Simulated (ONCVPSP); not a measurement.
# Pseudopotential generation for Mn: ONCV, PW91

Task: generate the file, and judge it by its errors in other configurations, its logarithmic derivatives, its ghosts and its cutoff.

Program: ONCVPSP 4.0.1. Reference atom: PW91, scalar-relativistic, spherical and spin-unpolarised. All values are calculated.

**1. Starting point**

Typed settings, in words:

```
element                 : manganese (Mn, Z = 25)
type                    : optimised norm-conserving Vanderbilt (ONCV)
frozen core             : [Ar]
valence charge          : 7
reference configuration : 3d5 4s1.75 (charge +0.25)
partial waves           : 4s: rc 2.55 bohr, ncon 5, nbas 9, qcut 2 1/bohr, 1 projector; p scattering state at 0.04 Ha: rc 2.30 bohr, ncon 4, nbas 7, qcut 2.9 1/bohr, 2 projectors, debl 2 Ha; 3d: rc 1.45 bohr, ncon 3, nbas 7, qcut 9 1/bohr, 2 projectors, debl 1.4 Ha; f scattering state at 0.26 Ha: rc 2.00 bohr, ncon 3, nbas 8, qcut 5.9 1/bohr, 2 projectors, debl 3.9 Ha
local potential         : polynomial inside 1.00 bohr (lpopt 5, dvloc0 0 Ha)
core correction         : not asked for
```

The nodes and maxima of the atom's own shells, from an earlier all-electron run, set the scale for the radii.

All-electron outer shells of the reference configuration (PW91, scalar-relativistic, ld1.x):

| shell | level (eV) | outermost node (bohr) | outermost maximum (bohr) |
| --- | --- | --- | --- |
| 3p | -56.56 | 0.31 | 0.75 |
| 3d | -8.75 | – | 0.76 |
| 4s | -6.77 | 1.05 | 2.47 |
| 4p | -2.76 | 1.16 | 3.26 |

**2. The generation run**

Input file Mn.dat:

```
# ATOM AND REFERENCE CONFIGURATION
# atsym  z   nc   nv     iexc    psfile
  Mn 25.00    5    2  -109134      upf
#
#   n    l    f
    1    0    2.00
    2    0    2.00
    2    1    6.00
    3    0    2.00
    3    1    6.00
    3    2    5.00
    4    0    1.75
#
# PSEUDOPOTENTIAL AND OPTIMIZATION
# lmax
    3
#
#   l,   rc,      ep,       ncon, nbas, qcut
    0    2.55    0.00    5    9    2.00
    1    2.30    0.04    4    7    2.90
    2    1.45    0.00    3    7    9.00
    3    2.00    0.26    3    8    5.90
#
# LOCAL POTENTIAL
# lloc, lpopt,  rc(5),   dvloc0
    4    5    1.00    0.00
#
# VANDERBILT-KLEINMAN-BYLANDER PROJECTORs
# l, nproj, debl
    0    1    1.70
    1    2    2.00
    2    2    1.40
    3    2    3.90
#
# MODEL CORE CHARGE
# icmod, fcfact, rcfact
    0    0.00    0.00
#
# LOG DERIVATIVE ANALYSIS
# epsh1, epsh2, depsh
   -2.00    5.00    0.02
#
# OUTPUT GRID
# rlmax, drl
    6.00    0.01
#
# TEST CONFIGURATIONS
# ncnf
    4
# nvcnf
#   n    l    f
    2
    3    2    5.00
    4    0    2.00
#
    2
    3    2    5.00
    4    0    1.00
#
    2
    3    2    5.00
    4    0    0.00
#
    2
    3    2    4.00
    4    0    0.00
#
```

Launch:

```
$ oncvpsp.x < Mn.dat > Mn.out
```

What the program wrote to Mn.out (without the consistency checks and plot data):

```text
ONCVPSP  (Optimized Norm-Conservinng Vanderbilt PSeudopotential)
scalar-relativistic version 4.0.1

#   n    l    f        energy (Ha)
    1    0    2.00    -2.3641017E+02
    2    0    2.00    -2.7415519E+01
    2    1    6.00    -2.3241162E+01
    3    0    2.00    -3.2264357E+00
    3    1    6.00    -2.0784714E+00
    3    2    5.00    -3.2139971E-01
    4    0    1.75    -2.4875507E-01

Reference configufation results
  iterations    26
  all-electron total energy (Ha)   -1.15856118D+03

Begin loop to  construct optimized pseudo wave functions
and semi-local pseudopoentials for all angular momenta

Calculating optimized projector #   1

 for l=   0

    Fraction of norm inside rc  0.393797
    Optimizing pswf for qcut=   1.99 a_B^-1,  ecut=   1.99 Ha
    Residual kinetic energy error=  1.10D-02 Ha

    Energy error per electron        Cutoff
         Ha          eV             Ha
         0.01000     0.27211        2.10
         0.00100     0.02721       14.64
         0.00010     0.00272       31.22
         0.00001     0.00027       35.98

WARNING wellstate: moderately localized bound state found for n= 4 l=  1
WARNING scattering state with energy  0.05000000
WARNING will be used for the first projector

   Wellstate for l =  1  n =  4
     eigenvalue =   0.0500
     asymptotic potential =   0.5500
     half-point radius =  3.7036

   Wellstate for l =  1  n =  6
     eigenvalue =   2.0500
     asymptotic potential =   2.5500
     half-point radius =  4.4083

Calculating optimized projector #   1

 for l=   1

    Fraction of norm inside rc  0.288846
    Optimizing pswf for qcut=   2.89 a_B^-1,  ecut=   4.19 Ha
    Residual kinetic energy error=  3.05D-04 Ha

    Energy error per electron        Cutoff
         Ha          eV             Ha
         0.01000     0.27211        1.60
         0.00100     0.02721        3.54
         0.00010     0.00272        6.00
         0.00001     0.00027       25.08

Calculating optimized projector #   2

 for l=   1

    Fraction of norm inside rc  0.148916
    Optimizing pswf for qcut=   2.89 a_B^-1,  ecut=   4.19 Ha
    Residual kinetic energy error=  3.61D-02 Ha

    Energy error per electron        Cutoff
         Ha          eV             Ha
         0.01000     0.27211        8.43
         0.00100     0.02721       33.68
         0.00010     0.00272       39.99
         0.00001     0.00027       53.70

   Wellstate for l =  2  n =  5
     eigenvalue =   1.0786
     asymptotic potential =   1.5786
     half-point radius =  4.9497

Calculating optimized projector #   1

 for l=   2

    Fraction of norm inside rc  0.720242
    Optimizing pswf for qcut=   9.00 a_B^-1,  ecut=  40.53 Ha
    Residual kinetic energy error=  1.08D-04 Ha

    Energy error per electron        Cutoff
         Ha          eV             Ha
         0.01000     0.27211       30.31
         0.00100     0.02721       35.69
         0.00010     0.00272       41.55
         0.00001     0.00027      126.97

Calculating optimized projector #   2

 for l=   2

    Fraction of norm inside rc  0.061223
    Optimizing pswf for qcut=   9.00 a_B^-1,  ecut=  40.53 Ha
    Residual kinetic energy error=  1.02D-04 Ha

    Energy error per electron        Cutoff
         Ha          eV             Ha
         0.01000     0.27211       28.23
         0.00100     0.02721       35.08
         0.00010     0.00272       40.58
         0.00001     0.00027       82.99

   Wellstate for l =  3  n =  4
     eigenvalue =   0.2600
     asymptotic potential =   0.7600
     half-point radius =  9.0372

   Wellstate for l =  3  n =  6
     eigenvalue =   4.1600
     asymptotic potential =   4.6600
     half-point radius =  3.4730

Calculating optimized projector #   1

 for l=   3

    Fraction of norm inside rc  0.002991
    Optimizing pswf for qcut=   5.89 a_B^-1,  ecut=  17.35 Ha
    Residual kinetic energy error=  9.74D-08 Ha

    Energy error per electron        Cutoff
         Ha          eV             Ha
         0.01000     0.27211        0.98
         0.00100     0.02721        2.27
         0.00010     0.00272        6.21
         0.00001     0.00027       10.76

Calculating optimized projector #   2

 for l=   3

    Fraction of norm inside rc  0.196433
    Optimizing pswf for qcut=   5.89 a_B^-1,  ecut=  17.35 Ha
    Residual kinetic energy error=  5.93D-03 Ha

    Energy error per electron        Cutoff
         Ha          eV             Ha
         0.01000     0.27211       16.24
         0.00100     0.02721       31.92
         0.00010     0.00272       90.15
         0.00001     0.00027      155.25

Construct Vanderbilt / Kleinmman-Bylander projectors

B matrix Hermiticity error, ll=   1
   1   2   -8.5619E-05

  Orthonormal projector coefficients  5.6382E+00  8.0613E-01

B matrix Hermiticity error, ll=   2
   1   2   -9.8346E-05

  Orthonormal projector coefficients -5.0213E+00 -2.1929E+00

B matrix Hermiticity error, ll=   3
   1   2   -9.8217E-06

  Orthonormal projector coefficients -1.2346E+01 -1.8918E+00

Pseudoatom total energy  -14.206125

Diagnostic tests using Vanderbilt-Kleinman-Bylander pseudopotentials
  1 or more projectors used as specified by nproj input data

   l    rcore       rmatch      e in        delta e   norm test  slope test

   0   2.5624777   2.6402801  -0.2487551  -0.0000005   0.9999999   1.0000122

   1   2.3008931   2.3707532   0.0500000   0.0000019   1.0000358   1.0000358
   1   2.3008931   2.3707532   2.0500000   0.0000010   0.9999102   0.9999102

   2   1.4516166   1.4956908  -0.3213997  -0.0001064   1.0000204   0.9998256
   2   1.4516166   1.4956908   1.0786003  -0.0000009   1.0002593   1.0002593

   3   2.0051316   2.0660117   0.2600000  -0.0000450   0.9999921   0.9999921
   3   2.0051316   2.0660117   4.1600000  -0.0001499   0.9986517   0.9986517

 Testing for bound ghosts
   n   l    E NL Schr. Eq   E Basis Diag.   E Cutoff

       0                       -4.652776     39.71  WARNING - GHOST(-)
   1   0       -0.248756       -0.246689     39.71

   2   1       -0.101556       -0.076423     41.56

   3   2       -0.321506       -0.317109    122.49

 Testing for highly-localized positive-energy ghosts
       l    <radius>/rc     E Basis Diag.   E Cutoff

       1        0.323283        1.753275     41.56  WARNING - GHOST(+)

       3        0.671570        2.868591     95.51  WARNING - GHOST(+)

Test configuration 0

   n   l     f        eae           eps        diff
   1   0  2.0000 -236.41016930
   2   0  2.0000  -27.41551888
   2   1  6.0000  -23.24116234
   3   0  2.0000   -3.22643569
   3   1  6.0000   -2.07847139
   3   2  5.0000   -0.32139971   -0.32150607   -1.06D-04
   4   0  1.7500   -0.24875507   -0.24875561   -5.42D-07

    Total energies and differences
      AE_ref= -1.15856118D+03  AE_tst= -1.15856118D+03  dif=  0.00D+00
      PS_ref= -1.42061254D+01  PS_tst= -1.42061254D+01  dif= -1.78D-15
      PSP excitation error=  1.78D-15

Test configuration 1

   n   l     f        eae           eps        diff
   1   0  2.0000 -236.33934444
   2   0  2.0000  -27.34607917
   2   1  6.0000  -23.17160440
   3   0  2.0000   -3.15599928
   3   1  6.0000   -2.00790595
   3   2  5.0000   -0.25147605   -0.25182517   -3.49D-04
   4   0  2.0000   -0.18961176   -0.18965166   -3.99D-05

    Total energies and differences
      AE_ref= -1.15856118D+03  AE_tst= -1.15861592D+03  dif= -5.47D-02
      PS_ref= -1.42061254D+01  PS_tst= -1.42608758D+01  dif= -5.48D-02
      PSP excitation error=  1.14D-05

Test configuration 2

   n   l     f        eae           eps        diff
   1   0  2.0000 -236.64492596
   2   0  2.0000  -27.64480882
   2   1  6.0000  -23.47091824
   3   0  2.0000   -3.45893427
   3   1  6.0000   -2.31130686
   3   2  5.0000   -0.55113667   -0.55018349    9.53D-04
   4   0  1.0000   -0.43862295   -0.43804940    5.74D-04

    Total energies and differences
      AE_ref= -1.15856118D+03  AE_tst= -1.15830447D+03  dif=  2.57D-01
      PS_ref= -1.42061254D+01  PS_tst= -1.39495335D+01  dif=  2.57D-01
      PSP excitation error=  1.26D-04

Test configuration 3

   n   l     f        eae           eps        diff
   1   0  2.0000 -237.00389514
   2   0  2.0000  -27.99370601
   2   1  6.0000  -23.82066406
   3   0  2.0000   -3.81197820
   3   1  6.0000   -2.66438572
   3   2  5.0000   -0.89697742   -0.89245727    4.52D-03

    Total energies and differences
      AE_ref= -1.15856118D+03  AE_tst= -1.15772966D+03  dif=  8.32D-01
      PS_ref= -1.42061254D+01  PS_tst= -1.33773609D+01  dif=  8.29D-01
      PSP excitation error=  2.76D-03

Test configuration 4

   n   l     f        eae           eps        diff
   1   0  2.0000 -237.69701223
   2   0  2.0000  -28.71139925
   2   1  6.0000  -24.53617521
   3   0  2.0000   -4.47885995
   3   1  6.0000   -3.32151914
   3   2  4.0000   -1.51827124   -1.51990659   -1.64D-03

    Total energies and differences
      AE_ref= -1.15856118D+03  AE_tst= -1.15653090D+03  dif=  2.03D+00
      PS_ref= -1.42061254D+01  PS_tst= -1.21804535D+01  dif=  2.03D+00
      PSP excitation error=  4.61D-03
```

It took 6.8 s on 1 thread, shared host.

The projector energies used in the p channel were 0.050, 2.050 Ha; the program set a typed value aside.

Partial waves on a coarse radial grid (AE all-electron, PS pseudo):

| r (bohr) | 3d AE | 3d PS |
| --- | --- | --- |
| 0.128 | 0.1019 | 0.0164 |
| 0.255 | 0.3646 | 0.1161 |
| 0.382 | 0.6138 | 0.3252 |
| 0.510 | 0.7825 | 0.5985 |
| 0.638 | 0.8687 | 0.8436 |
| 0.765 | 0.8911 | 0.9842 |
| 0.893 | 0.8727 | 1.0031 |
| 1.020 | 0.8313 | 0.9332 |
| 1.148 | 0.7780 | 0.8283 |
| 1.275 | 0.7205 | 0.7332 |
| 1.402 | 0.6628 | 0.6631 |
| 1.530 | 0.6065 | 0.6064 |
| 1.658 | 0.5534 | 0.5534 |
| 1.785 | 0.5045 | 0.5044 |
| 1.912 | 0.4594 | 0.4594 |
| 2.040 | 0.4179 | 0.4178 |
| 2.168 | 0.3800 | 0.3799 |
| 2.295 | 0.3458 | 0.3457 |
| 2.422 | 0.3146 | 0.3145 |
| 2.550 | 0.2860 | 0.2859 |
| 2.678 | 0.2600 | 0.2599 |
| 2.805 | 0.2364 | 0.2364 |
| 2.932 | 0.2150 | 0.2149 |
| 3.060 | 0.1953 | 0.1953 |
| 3.188 | 0.1773 | 0.1773 |
| 3.315 | 0.1611 | 0.1611 |

**3. The configuration tests of the same run**

Energies count from the reference configuration 3d5 4s1.75; the error is all-electron less pseudo.

```tsv
valence configuration	charge	ΔE all-electron (eV)	error AE − PS (meV)
3d5 4s2	0	-1.490	+0.3
3d5 4s1	+1	6.986	+3.4
3d5 4s0	+2	22.627	+75
3d4 4s0	+3	55.247	+125
```

**4. Does it scatter like the atom?**

Taken from the files of the generation run. The phase is arctan(r·R′/R) of the radial function R, unwrapped, with energies in Ha. A pole is an energy at which the radial function vanishes at the test radius. The pseudo phase is shifted by a multiple of π to meet the all-electron one at the reference energy. Levels narrower than the energy grid can be missing from the poles. The last column is the largest difference on the grid between −0.5 and +0.5 Ha.

| channel | radius (bohr) | reference (Ha) | poles AE | poles PS | window around the reference with phases within 0.05 rad (Ha) | largest difference near zero (rad) |
| --- | --- | --- | --- | --- | --- | --- |
| s | 2.59 | -0.25 | 0.76, 4.96 | 0.66, 2.65 | below 0.9 | 0.012 |
| p | 2.33 | 0.05 | 1.84 | 1.72, 1.85 | -1.7 to 1.7 | 0.008 |
| d | 1.47 | -0.32 | 0.47 | 0.47 | the whole range | 0.000 |
| f | 2.03 | 0.26 | 3.54 | 2.82, 3.58 | below 2.6 | 0.000 |

Phases (rad) along the scan:

| E (Ha) | s AE | s PS | p AE | p PS |
| --- | --- | --- | --- | --- |
| -1.98 | 1.283 | 1.279 | 1.405 | 1.276 |
| -1.62 | 1.225 | 1.220 | 1.268 | 1.231 |
| -1.26 | 1.121 | 1.116 | 1.185 | 1.163 |
| -0.90 | 0.885 | 0.876 | 1.062 | 1.046 |
| -0.54 | 0.106 | 0.098 | 0.816 | 0.805 |
| -0.18 | -0.998 | -0.999 | 0.206 | 0.202 |
| 0.18 | -1.362 | -1.369 | -0.713 | -0.714 |
| 0.54 | -1.511 | -1.530 | -1.167 | -1.171 |
| 0.90 | -1.604 | -1.657 | -1.359 | -1.364 |
| 1.26 | -1.689 | -1.884 | -1.465 | -1.470 |
| 1.62 | -1.798 | -3.700 | -1.535 | -1.542 |
| 1.98 | -2.021 | -4.511 | -1.592 | -4.734 |
| 2.34 | -2.854 | -4.648 | -1.646 | -4.787 |
| 2.70 | -4.099 | -4.720 | -1.708 | -4.844 |
| 3.06 | -4.421 | -4.781 | -1.795 | -4.922 |
| 3.42 | -4.540 | -4.851 | -1.958 | -5.058 |
| 3.78 | -4.604 | -4.968 | -2.427 | -5.414 |
| 4.14 | -4.646 | -5.287 | -3.690 | -6.606 |
| 4.50 | -4.678 | -6.676 | -4.274 | -7.380 |
| 4.86 | -4.705 | -7.452 | -4.457 | -7.600 |

**5. Convergence and ghost test**

From the same output: the cutoffs (Ha) at which the residual kinetic energy of the hardest occupied pseudo-wave falls to 1 and 0.1 mHa per electron are 36 Ha and 42 Ha.

The program's own ghost test: GHOST(-) flagged for s at -126.6 eV; GHOST(+) flagged for p at 47.7 eV, f at 78.1 eV.

Cutoff (Ha) at which the first wave of each channel reaches a given error (Ha per electron):

| error | s | p | d | f |
| --- | --- | --- | --- | --- |
| 1.0e-02 | 2.1 | 1.6 | 30.3 | 1.0 |
| 3.2e-03 | 5.0 | 2.7 | 33.3 | 1.5 |
| 1.0e-03 | 14.6 | 3.5 | 35.7 | 2.3 |
| 3.2e-04 | 27.5 | 4.2 | 38.1 | 3.9 |
| 1.0e-04 | 31.2 | 6.0 | 41.5 | 6.2 |
| 3.2e-05 | 33.7 | 14.8 | 89.0 | 8.6 |
| 1.0e-05 | 36.0 | 25.1 | 127.0 | 10.8 |

**6. Summary of results**

| quantity | value |
| --- | --- |
| cutoffs for 1 and 0.1 mHa per electron, occupied waves | 36 Ha and 42 Ha |
| bound ghosts | s at -126.61 eV |
| GHOST(+) flags | p at 48 eV, f at 78 eV |
| largest test error (AE − PS) | +125 meV, for 3d4 4s0 |
| largest phase difference near zero energy, channels read | 0.012 rad |
| projector energies reset by the program | p: 0.050, 2.050 Ha |

In words: It has a bound ghost (s), a state that the atom doesn't have, and that rules the file out. The worst unpolarised test, 3d4 4s0, is off by 125 meV on 55.2 eV; by total energies transferability rates as fair for so large an energy. That test lies far up in energy; among those under 40 eV, nearer to bonding, the largest error is 75 meV. It counts as hard, with 36 Ha needed at the looser tolerance. At the looser tolerance the 3d wave is the slowest; 4s needs 15 Ha. Near zero energy the phases of the channels with partial waves agree within 0.012 rad. The program also flags highly localised states, GHOST(+) (p, f). These are tests on the free atom; a crystal test is still owed.
